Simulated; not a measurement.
# Ga2P3: from a guess to a relaxed structure

The task: take a trial cell of Ga2P3 to zero force and stress.

Program: an electronic-structure code. Level of theory: DFT PBE, scalar-relativistic, plane waves, PAW. These are calculated values, not measurements.

### Step 1. The system as given

The structure is tetragonal, space group P-4m2 (No. 115). Conventional cell: a = 3.561 Å, b = 3.561 Å, c = 6.598 Å, α = 90.00°, β = 90.00°, γ = 90.00°. Ga (site symmetry 2mm) is surrounded by 7 P at 2.45 to 2.62 Å. Around P (site symmetry -4m2) lie 4 Ga at 2.45 Å. Around P (site symmetry 2mm) lie 5 Ga at 2.48 to 2.62 Å.

Structure file:

```xyz
5
Lattice="3.5608 0.0000 0.0000 0.0000 3.5608 0.0000 0.0000 0.0000 6.5984" Properties=species:S:1:pos:R:3 pbc="T T T"
Ga    1.7804    0.0000    1.6892
Ga    0.0000    1.7804    4.9092
P     0.0000    0.0000    0.0000
P     1.7804    0.0000    4.1676
P     0.0000    1.7804    2.4307
```

A structure generator made this guess: species swapped into a database cell of P2Rh3 (P-4m2, No. 115), with Ga on the P sites and P on the Rh sites. The dimensions are guesses.

### Step 2. The guess as it stands, on a coarse mesh

The input, input.yaml:

```yaml
crystal:
  lattice:
    - [3.5607919, 0.0, 0.0]
    - [0.0, 3.5607919, 0.0]
    - [0.0, 0.0, 6.59839463]
  atoms:
    - { symbol: Ga, position: [0.5, 0.0, 0.25600602] }
    - { symbol: Ga, position: [0.0, 0.5, 0.74399398] }
    - { symbol: P, position: [0.0, 0.0, 0.0] }
    - { symbol: P, position: [0.5, 0.0, 0.63161503] }
    - { symbol: P, position: [0.0, 0.5, 0.36838497] }
basis:
  ecutwfc: 420
kpoints:
  mp_grid: { grid: [6, 6, 4] }
hamiltonian:
  xc: pbe
scf:
  occupations: { method: gaussian, width: 0.1 }
  lower_state_search: "off"
output:
  forces: true
  stress: true
  eigenvalues: true
```

Started as:

```bash
$ dft run input.yaml --threads 1 --pin off --max-ram 2560MiB --backend cpu --events-out ev --progress --plain --runs-dir out
```

Further runs follow: a loose first relaxation; full relaxation.

What does the calculation give? Wanted: conventional cell; volume; energy over the elements, black P; gap on the mesh.

As calculated:

| quantity | value |
| --- | --- |
| symmetry at the end (tolerance 0.05 Å) | space group P-4m2 (No. 115) |
| conventional cell | a = 3.373 Å, b = 3.373 Å, c = 7.858 Å, α = 90.00°, β = 90.00°, γ = 90.00° |
| volume | 17.88 Å³/atom |
| energy over the elements, black P | +0.16 eV/atom |
| gap on the mesh | none (metal) |

What this shows: The space group P-4m2 (No. 115) is kept, and the volume per atom grows by 6.9 % from the first guess. With a positive formation energy it can't be a ground state. No finished test with a distortion of lower symmetry is shown, so the end may be a saddle point.

Wall times with 5 atoms in the input, where recorded: PBE single point, 10 s; PBE cell relaxation (2 runs), 4.5 to 6.3 min each. They ran on one thread of AMD EPYC (Zen 3). The times give a sense of scale, and aren't a controlled comparison. The hosts were shared with other jobs. The program was a development build.
